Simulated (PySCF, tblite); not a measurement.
# C5H8BrNSi2: geometry, infrared bands and NMR shifts

Wanted: the infrared bands and NMR shifts of C5H8BrNSi2 (`C=CC#C[Si@]1(Br)CN[SiH2]1`), by calculation.

The runs use tblite 0.8.0 and PySCF 2.14.0, with density-fitted response routines of our own; the level of theory stands in each step. All values are computed, except where a source is named. Atoms are numbered from 0 throughout.

## 1. Starting geometry

17 atoms, charge 0, multiplicity 1; geometry from: force field or distance geometry start.

Bonds of the start (Å): C0–C1 1.33, C1–C2 1.41, C2–C3 1.21, C3–Si4 1.85, Si4–Br5 2.19, Si4–C6 1.94, C6–N7 1.49, N7–Si8 1.71, Si8–Si4 2.21, C0–H9 1.07, C0–H10 1.09, C1–H11 1.10, C6–H12 1.09, C6–H13 1.10, N7–H14 1.03, Si8–H15 1.48, Si8–H16 1.49.

## 2. Relaxing the molecule with GFN2-xTB

The job: settings as JSON, then the geometry in Å.

```
{"job": {"kind": "relax", "xc": "GFN2-xTB", "basis": "xTB"}, "charge": 0, "multiplicity": 1}
C      3.906700     0.926100    -0.109800
C      3.374100    -0.152500     0.463000
C      1.988100    -0.387200     0.507800
C      0.794100    -0.570200     0.524400
Si    -1.026400    -0.870200     0.581600
Br    -1.587400    -2.613100     1.781200
C     -1.945000    -0.809600    -1.123800
N     -3.084500     0.004700    -0.615900
Si    -2.353700     0.892800     0.643300
H      4.967300     1.085800    -0.120500
H      3.269500     1.678800    -0.582000
H      4.024600    -0.897000     0.938000
H     -2.237800    -1.802000    -1.478100
H     -1.345400    -0.320900    -1.902100
H     -3.530900     0.614300    -1.311500
H     -1.878200     2.164700     0.052700
H     -3.342200     1.067500     1.741600
```

Started as:

```
OMP_NUM_THREADS=1 python probes_run.py task.json out
```

This one command runs all jobs of the session in turn.

Standard output:

```text
step      E/eV     max force
  0    -684.60672    3.026
  1    -684.75242    1.323
  2    -684.78977    2.661
  3    -684.85798    0.819
  4    -684.91143    0.802
  5    -684.97799    0.873
  6    -685.01957    0.503
  7    -685.05299    0.458
  8    -685.07481    0.426
  9    -685.09484    0.421
 10    -685.11272    0.468
 11    -685.12729    0.300
 12    -685.13680    0.221
 13    -685.14400    0.212
 14    -685.15178    0.248
 15    -685.15931    0.247
 16    -685.16564    0.175
 17    -685.17024    0.302
 18    -685.17352    0.157
 19    -685.17704    0.179
 20    -685.18187    0.195
 21    -685.18658    0.202
 22    -685.19025    0.186
 23    -685.19283    0.159
 24    -685.19562    0.180
 25    -685.19890    0.200
 26    -685.20209    0.171
 27    -685.20444    0.147
 28    -685.20632    0.122
 29    -685.20841    0.128
 30    -685.21065    0.134
 31    -685.21245    0.095
 32    -685.21361    0.089
 33    -685.21463    0.096
 34    -685.21595    0.130
 35    -685.21766    0.133
 36    -685.21926    0.092
 37    -685.22038    0.070
 38    -685.22129    0.082
 39    -685.22238    0.115
 40    -685.22394    0.127
 41    -685.22562    0.103
 42    -685.22692    0.074
 43    -685.22780    0.069
 44    -685.22860    0.070
 45    -685.22953    0.065
 46    -685.23041    0.061
 47    -685.23101    0.062
 48    -685.23146    0.073
 49    -685.23192    0.061
 50    -685.23245    0.060
 51    -685.23296    0.040
 52    -685.23324    0.048
 53    -685.23346    0.040
 54    -685.23370    0.037
 55    -685.23392    0.031
 56    -685.23409    0.038
 57    -685.23426    0.049
 58    -685.23449    0.048
 59    -685.23475    0.040
 60    -685.23498    0.033
 61    -685.23514    0.027
 62    -685.23527    0.027
 63    -685.23540    0.031
 64    -685.23556    0.032
 65    -685.23571    0.033
 66    -685.23585    0.034
 67    -685.23598    0.033
 68    -685.23611    0.026
 69    -685.23622    0.021
 70    -685.23630    0.022
 71    -685.23635    0.026
 72    -685.23641    0.025
 73    -685.23648    0.021
 74    -685.23655    0.023
 75    -685.23663    0.021
 76    -685.23672    0.023
 77    -685.23682    0.027
 78    -685.23692    0.035
 79    -685.23704    0.035
 80    -685.23714    0.025
 81    -685.23724    0.027
 82    -685.23733    0.026
 83    -685.23745    0.028
 84    -685.23758    0.023
 85    -685.23770    0.019
 86    -685.23777    0.018
 87    -685.23783    0.020
 88    -685.23790    0.020
 89    -685.23799    0.022
 90    -685.23807    0.022
 91    -685.23811    0.018
 92    -685.23813    0.016
 93    -685.23815    0.016
 94    -685.23819    0.019
 95    -685.23824    0.020
 96    -685.23830    0.021
 97    -685.23837    0.019
 98    -685.23843    0.027
 99    -685.23849    0.028
100    -685.23857    0.023
101    -685.23865    0.022
102    -685.23872    0.018
103    -685.23875    0.016
104    -685.23878    0.013
105    -685.23880    0.025
106    -685.23883    0.025
107    -685.23887    0.018
108    -685.23892    0.024
109    -685.23894    0.017
110    -685.23897    0.013
111    -685.23899    0.009
```

Relaxation path: (not every step is listed)

| step | energy from step 0 (eV) | largest force (eV/Å) |
| --- | --- | --- |
| 0 | 0.0000 | 3.0258 |
| 1 | -0.1457 | 1.3231 |
| 2 | -0.1830 | 2.6607 |
| 3 | -0.2513 | 0.8195 |
| 4 | -0.3047 | 0.8019 |
| 5 | -0.3713 | 0.8733 |
| 6 | -0.4129 | 0.5034 |
| 7 | -0.4463 | 0.4580 |
| 8 | -0.4681 | 0.4265 |
| 17 | -0.5635 | 0.3025 |
| 26 | -0.5954 | 0.1708 |
| 35 | -0.6109 | 0.1328 |
| 44 | -0.6219 | 0.0698 |
| 53 | -0.6267 | 0.0398 |
| 62 | -0.6286 | 0.0269 |
| 71 | -0.6296 | 0.0258 |
| 80 | -0.6304 | 0.0251 |
| 89 | -0.6313 | 0.0225 |
| 98 | -0.6317 | 0.0266 |
| 106 | -0.6321 | 0.0250 |
| 107 | -0.6322 | 0.0175 |
| 108 | -0.6322 | 0.0239 |
| 109 | -0.6322 | 0.0175 |
| 110 | -0.6322 | 0.0130 |
| 111 | -0.6323 | 0.0095 |

Close pairs (by a distance rule), those that changed most:

| bond | before (Å) | after (Å) | change (Å) |
| --- | --- | --- | --- |
| Si4–Si8 | 2.208 | 2.326 | +0.118 |
| Si4–Br5 | 2.189 | 2.264 | +0.075 |
| C6–N7 | 1.490 | 1.460 | -0.030 |
| N7–H14 | 1.027 | 1.006 | -0.021 |
| Si8–H16 | 1.488 | 1.468 | -0.020 |
| C0–H10 | 1.093 | 1.078 | -0.016 |
| Si8–H15 | 1.481 | 1.465 | -0.015 |
| C1–H11 | 1.097 | 1.083 | -0.014 |

The end geometry stands in the next job.

## 3. Vibrational analysis with GFN2-xTB

The job: settings as JSON, then the geometry in Å.

```
{"job": {"kind": "ir", "xc": "GFN2-xTB", "basis": "xTB"}, "charge": 0, "multiplicity": 1}
C      3.990163     0.861491    -0.170327
C      3.398276    -0.187241     0.393288
C      2.001189    -0.343943     0.453821
C      0.800092    -0.498023     0.491067
Si    -1.024015    -0.678817     0.669101
Br    -1.267395    -2.605029     1.834414
C     -1.879626    -0.825259    -1.051991
N     -2.758627     0.325938    -0.872110
Si    -2.640031     0.993578     0.703993
H      5.062009     0.955615    -0.197626
H      3.419651     1.657334    -0.620088
H      3.973516    -0.985703     0.846018
H     -2.447967    -1.745949    -1.218839
H     -1.218938    -0.686862    -1.912322
H     -3.393109     0.546017    -1.621166
H     -2.192997     2.388980     0.712750
H     -3.829191     0.839904     1.550107
```

Standard output:

```text
mode    cm-1     km/mol
  1      22.8      0.21
  2      33.6      0.76
  3      57.9      0.02
  4      70.9      5.42
  5      94.6      5.09
  6     128.5      4.36
  7     144.9      5.49
  8     196.2     38.39
  9     243.7     16.01
 10     264.3      5.28
 11     295.6      9.83
 12     342.1      0.27
 13     427.7     27.84
 14     448.1     27.25
 15     462.6    112.37
 16     513.1     62.04
 17     526.9      6.69
 18     603.7    120.41
 19     635.3    349.10
 20     651.5      5.13
 21     711.3     26.09
 22     760.1     50.94
 23     800.1    284.77
 24     869.0    149.14
 25     884.6      8.63
 26     979.8      6.17
 27     988.1     20.62
 28    1074.2     25.09
 29    1122.4     20.89
 30    1131.0     14.80
 31    1167.9     35.04
 32    1263.9      7.47
 33    1326.7     32.47
 34    1400.0      1.73
 35    1495.1      2.97
 36    1652.0      1.40
 37    2188.0    447.11
 38    2218.5    273.93
 39    2256.1     81.40
 40    2896.6     70.00
 41    2931.7     39.17
 42    3042.0     16.85
 43    3105.3     13.10
 44    3135.2     35.38
 45    3476.6     11.87
```

Which atoms move in the most intense modes:

| cm⁻¹ | km/mol | atoms |
| --- | --- | --- |
| 463 | 112.4 | Si4 35 %, C2 17 % |
| 604 | 120.4 | Si4 37 %, C1 18 %, C6 11 % |
| 635 | 349.1 | H15 37 %, H16 36 %, Si8 14 % |
| 800 | 284.8 | H16 43 %, H15 42 % |
| 869 | 149.1 | N7 41 %, Si8 31 % |
| 2188 | 447.1 | H16 76 %, H15 19 % |
| 2218 | 273.9 | H15 77 %, H16 20 % |
| 2256 | 81.4 | C2 53 %, C3 46 % |

## 4. Shielding tensors: PBE0/pcSseg-1

Settings changed since step 3:

```diff
@@ -1,2 +1,2 @@
-{"job": {"kind": "ir", "xc": "GFN2-xTB", "basis": "xTB"}, "charge": 0, "multiplicity": 1}
+{"job": {"kind": "nmr", "xc": "PBE0", "basis": "pcSseg-1"}, "charge": 0, "multiplicity": 1}
 C      3.990163     0.861491    -0.170327
```

Method: GIAO PBE0/pcSseg-1 NMR shielding, non-relativistic, gas phase.

Standard output:

```text
coarse grid: 70952 points
cycle   1  E = -3401.9706874770  dE = -4.173e-02  |g| = 8.389e-01  |ddm| = 4.308e+00
cycle   2  E = -3401.9432586733  dE =  2.743e-02  |g| = 6.983e-01  |ddm| = 1.296e+00
cycle   3  E = -3402.0301317532  dE = -8.687e-02  |g| = 2.503e-01  |ddm| = 9.720e-01
cycle   4  E = -3402.0432609398  dE = -1.313e-02  |g| = 6.125e-02  |ddm| = 2.839e-01
cycle   5  E = -3402.0439053866  dE = -6.444e-04  |g| = 3.359e-02  |ddm| = 7.921e-02
cycle   6  E = -3402.0441782278  dE = -2.728e-04  |g| = 9.133e-03  |ddm| = 3.210e-02
cycle   7  E = -3402.0441979556  dE = -1.973e-05  |g| = 1.422e-03  |ddm| = 9.606e-03
cycle   8  E = -3402.0441983877  dE = -4.321e-07  |g| = 4.441e-04  |ddm| = 1.948e-03
final grid: 146936 points
cycle   9  E = -3402.0441628339  dE = -1.671e-08  |g| = 5.704e-04  |ddm| = 2.560e-03
cycle  10  E = -3402.0441627301  dE =  1.039e-07  |g| = 8.592e-04  |ddm| = 1.346e-03
cycle  11  E = -3402.0441629040  dE = -1.740e-07  |g| = 2.226e-04  |ddm| = 8.449e-04
cycle  12  E = -3402.0441629163  dE = -1.230e-08  |g| = 2.399e-05  |ddm| = 1.949e-04
cycle  13  E = -3402.0441629165  dE = -1.328e-10  |g| = 7.734e-06  |ddm| = 3.119e-05
converged SCF energy = -3402.0441629165

GIAO shielding tensors (ppm)
atom      isotropic    diamagn.    paramagn.     s11        s22        s33       span
  0 C       47.235     255.876    -208.641    -79.360     55.313    165.752    245.111
  1 C       62.736     262.153    -199.416    -49.281     75.022    162.468    211.750
  2 C       68.829     264.110    -195.280    -25.183    -20.266    251.937    277.121
  3 C       85.809     258.927    -173.118      7.828     28.221    221.379    213.551
  4 Si     340.128     879.724    -539.596    285.253    356.377    378.753     93.500
  5 Br    2539.837    3124.974    -585.137   2295.877   2502.072   2821.563    525.686
  6 C      128.199     253.286    -125.087     99.538    123.526    161.533     61.995
  7 N      251.072     323.807     -72.735    203.209    232.501    317.505    114.297
  8 Si     363.676     879.255    -515.579    289.934    346.748    454.346    164.412
  9 H       25.699      26.747      -1.048     22.599     25.419     29.079      6.480
 10 H       25.475      33.326      -7.852     21.467     24.905     30.052      8.585
 11 H       25.488      28.480      -2.992     22.561     25.484     28.420      5.859
 12 H       27.872      30.811      -2.939     24.053     27.427     32.137      8.084
 13 H       27.792      33.613      -5.821     23.963     27.087     32.325      8.362
 14 H       31.842      30.389       1.453     21.805     29.221     44.501     22.697
 15 H       25.995      29.069      -3.074     22.924     23.580     31.481      8.557
 16 H       25.957      27.744      -1.787     23.167     23.356     31.349      8.183
```

Run time: 76 s. Hardware: 1 thread of Arm Neoverse V1, shared host; peak memory 1.1 GiB.

Shifts follow as δ = σ(reference) − σ, with reference shieldings (ppm) from runs at the same level and on the same kind of geometry: ¹H TMS 31.72, ¹³C TMS 186.9, ²⁹Si TMS 349.2, ¹⁵N NH3 267.7, ⁷⁹Br HBr 2622. The references are single molecules in the gas phase, so shifts against H2O, NH3, PH3, H3PO4 or CFCl3 are not on the usual liquid scales and can be off by tens of ppm.

| atoms | environment | σ (ppm) | δ (ppm) | δ scaled to CDCl3 |
| --- | --- | --- | --- | --- |
| C0 | terminal =CH2 carbon | 47.2 | 139.7 | 134.4 |
| C1 | alkene CH | 62.7 | 124.2 | 119.3 |
| C2 | alkyne carbon | 68.8 | 118.1 | 113.3 |
| C3 | alkyne carbon | 85.8 | 101.1 | 96.8 |
| C6 | sp3 CH2 bonded to N and Si | 128.2 | 58.7 | 55.4 |
| H10 | hydrogen on a terminal =CH2 carbon | 25.47 | 6.24 | 5.99 |
| H11 | hydrogen on an alkene CH | 25.49 | 6.23 | 5.98 |
| H9 | hydrogen on a terminal =CH2 carbon | 25.70 | 6.02 | 5.78 |
| H16 | hydrogen on a silicon bonded to N, Si, in a 4-membered ring | 25.96 | 5.76 | – |
| H15 | hydrogen on a silicon bonded to N, Si, in a 4-membered ring | 25.99 | 5.72 | – |
| H13 | hydrogen on an sp3 CH2 bonded to N and Si | 27.79 | 3.93 | 3.81 |
| H12 | hydrogen on an sp3 CH2 bonded to N and Si | 27.87 | 3.84 | 3.73 |
| H14 | hydrogen on a nitrogen bonded to C, Si, in a 4-membered ring | 31.84 | -0.13 | – |
| Si4 | silicon bonded to 2 C, Br, Si, in a 4-membered ring | 340.1 | 9.0 | – |
| Si8 | silicon bonded to N, Si, 2 H, in a 4-membered ring | 363.7 | -14.5 | – |
| Br5 | bromine bonded to Si | 2540 | 82 | – |
| N7 | nitrogen bonded to C, Si, H, in a 4-membered ring | 251.1 | 16.7 | – |

The scaled column applies a straight-line fit of computed shieldings to shifts measured in CDCl3, with any fitted terms for Cl, Br or S neighbours (root-mean-square error 0.16 ppm for H, 1.9 ppm for C).

The run also stored atomic charges by several schemes (e):

| atoms | Mulliken | IAO | Hirshfeld | ESP fit |
| --- | --- | --- | --- | --- |
| C0 | -0.12 | -0.27 | -0.07 | -0.38 |
| C1 | -0.30 | -0.16 | -0.03 | -0.05 |
| C2 | 0.14 | 0.01 | -0.02 | -0.06 |
| C3 | -0.37 | -0.35 | -0.17 | -0.08 |
| Si4 | 0.67 | 0.71 | 0.29 | -0.01 |
| Br5 | -0.38 | -0.26 | -0.13 | -0.13 |
| C6 | -0.25 | -0.41 | -0.12 | -0.01 |
| N7 | -0.67 | -0.67 | -0.25 | -0.65 |
| Si8 | 0.60 | 0.63 | 0.30 | 0.63 |

Mayer bond orders: C0–C1 1.91, C1–C2 1.17, C2–C3 2.31, C3–Si4 0.98, Si4–Br5 0.87, Si4–C6 0.84, C6–N7 0.94, N7–Si8 1.06, Si8–Si4 0.89.

Ring of atoms Si4, C6, N7, Si8: NICS(0) -2.7, NICS(1) -0.9, NICS(1)zz 2.8 ppm (means of both faces).

Orbitals, density, ELF and potential are computed afterwards from the orbital file.

Frontier orbitals at PBE0/pcSseg-1, with the share of their density that lies nearest to each atom:

| orbital | energy (eV) | lies on |
| --- | --- | --- |
| HOMO | -6.84 | N7 58 %; H12, H13, H14 about 7 % each; H15, H16 about 6 % each |
| LUMO | -1.57 | C0, C3 about 20 % each; C1, C2 about 12 % each; Si4 9 % |

ELF in a plane through or near 5 of the atoms.

Ten even steps from '0' (0.00) to '9' (1.00):
```
0000000000000000000000000000
0000000000000000000000000000
0000000000000034431000000000
0000000000000367764100000000
0000000000000278886200000000
0000003200010047764000000000
0000089920343125520000000000
0000099953687740120000000000
0000039848184757230000000000
0000104219283860131420000000
0005856966687742535730000000
0009994540355201323630000000
0006975770011000122410000000
0000113782000000243100000000
0000001340000001674100000000
0000000000000000574000000000
0000000000000000010000000000
0000000000000000000000000000
0000000000000000000000000000
0000000000000000000000000000
```
The map spans 15.4 Å across and 10.9 Å up, centred on the molecule. Atoms in the plane (x, y in Å): C1 (-3.4, 0.4), C2 (-2.0, 0.5), C3 (-0.8, 0.6), Si4 (1.0, 0.8), H11 (-4.0, 1.3).

log10 of the density (e/Å³) in the same plane.

Values, 10 rows by 14 columns:
```
-4.0 -4.0 -4.0 -4.0 -4.0 -4.0 -4.0 -3.5 -3.0 -3.6 -4.0 -4.0 -4.0 -4.0
-4.0 -4.0 -4.0 -4.0 -4.0 -4.0 -3.3 -1.8 -1.5 -2.1 -3.9 -4.0 -4.0 -4.0
-4.0 -4.0 -4.0 -3.3 -3.4 -3.1 -2.3 -1.0 -0.4 -1.3 -3.0 -4.0 -4.0 -4.0
-4.0 -4.0 -2.7 -1.0 -1.3 -1.4 -1.1 -0.9 -0.6 -1.4 -2.9 -4.0 -4.0 -4.0
-4.0 -3.8 -2.1 -0.1  0.2  0.5  1.3 -0.1  0.3 -1.1 -1.9 -3.1 -4.0 -4.0
-4.0 -2.8 -1.0  0.0  0.0 -0.2 -0.3 -0.7 -0.5 -0.3 -1.0 -2.4 -3.9 -4.0
-4.0 -2.8 -1.0 -0.4 -0.6 -1.9 -2.0 -2.1 -1.0 -0.4 -1.2 -2.5 -3.9 -4.0
-4.0 -4.0 -2.7 -1.9 -1.8 -3.1 -3.9 -2.8 -1.5 -1.3 -2.3 -3.3 -4.0 -4.0
-4.0 -4.0 -4.0 -3.9 -3.8 -4.0 -4.0 -3.6 -2.6 -2.6 -3.3 -4.0 -4.0 -4.0
-4.0 -4.0 -4.0 -4.0 -4.0 -4.0 -4.0 -4.0 -4.0 -4.0 -4.0 -4.0 -4.0 -4.0
```
The map spans 15.4 Å across and 10.9 Å up, centred on the molecule. Atoms in the plane (x, y in Å): C1 (-3.4, 0.4), C2 (-2.0, 0.5), C3 (-0.8, 0.6), Si4 (1.0, 0.8), H11 (-4.0, 1.3).

On the surface of density 0.002 e/bohr³ the electrostatic potential runs from -0.81 V near Br5 to 1.44 V near H14.

## 5. Outcome

```
                                 quantity                                                value
strongest single infrared mode (GFN2-xTB)                                2188 cm⁻¹, 447 km/mol
             zero-point energy (GFN2-xTB)                                        70.1 kcal/mol
   ¹³C shifts against TMS (PBE0/pcSseg-1)                 139.7, 124.2, 118.1, 101.1, 58.7 ppm
    ¹H shifts against TMS (PBE0/pcSseg-1)  6.24, 6.23, 6.02, 5.76, 5.72, 3.93, 3.84, -0.13 ppm
  ²⁹Si shifts against TMS (PBE0/pcSseg-1)                                       9.0, -14.5 ppm
  ⁷⁹Br shifts against HBr (PBE0/pcSseg-1)                                               82 ppm
   ¹⁵N shifts against NH3 (PBE0/pcSseg-1)                                             16.7 ppm
    surface potential, least and greatest                                   -0.81 V and 1.44 V
```

What this shows: Relaxing lowered the energy by 0.632 eV in 111 steps; the close pair that moved most is Si4–Si8, from 2.208 to 2.326 Å. No mode is imaginary among the 45: a minimum at this level. The strongest single mode, at 2188 cm⁻¹, moves mainly H16. GFN2-xTB is a fitted tight-binding method: band positions and strengths are rough. Its intensities can rank the bands wrongly. The most deshielded carbon is C0 (terminal =CH2 carbon), at 139.7 ppm: an sp2 carbon of a C=C bond. At PBE0/pcSseg-1: The largest span, 526 ppm, is at Br5, where the paramagnetic term is -585 ppm. At PBE0/pcSseg-1, counted by nearest atom on the grid, the HOMO lies on N7 58 %; H12, H13, H14 about 7 % each, the LUMO on C0, C3 about 20 % each; C1, C2 about 12 % each. Spin-orbit coupling is left out, which matters for shieldings and couplings at and beside the heavy atoms.
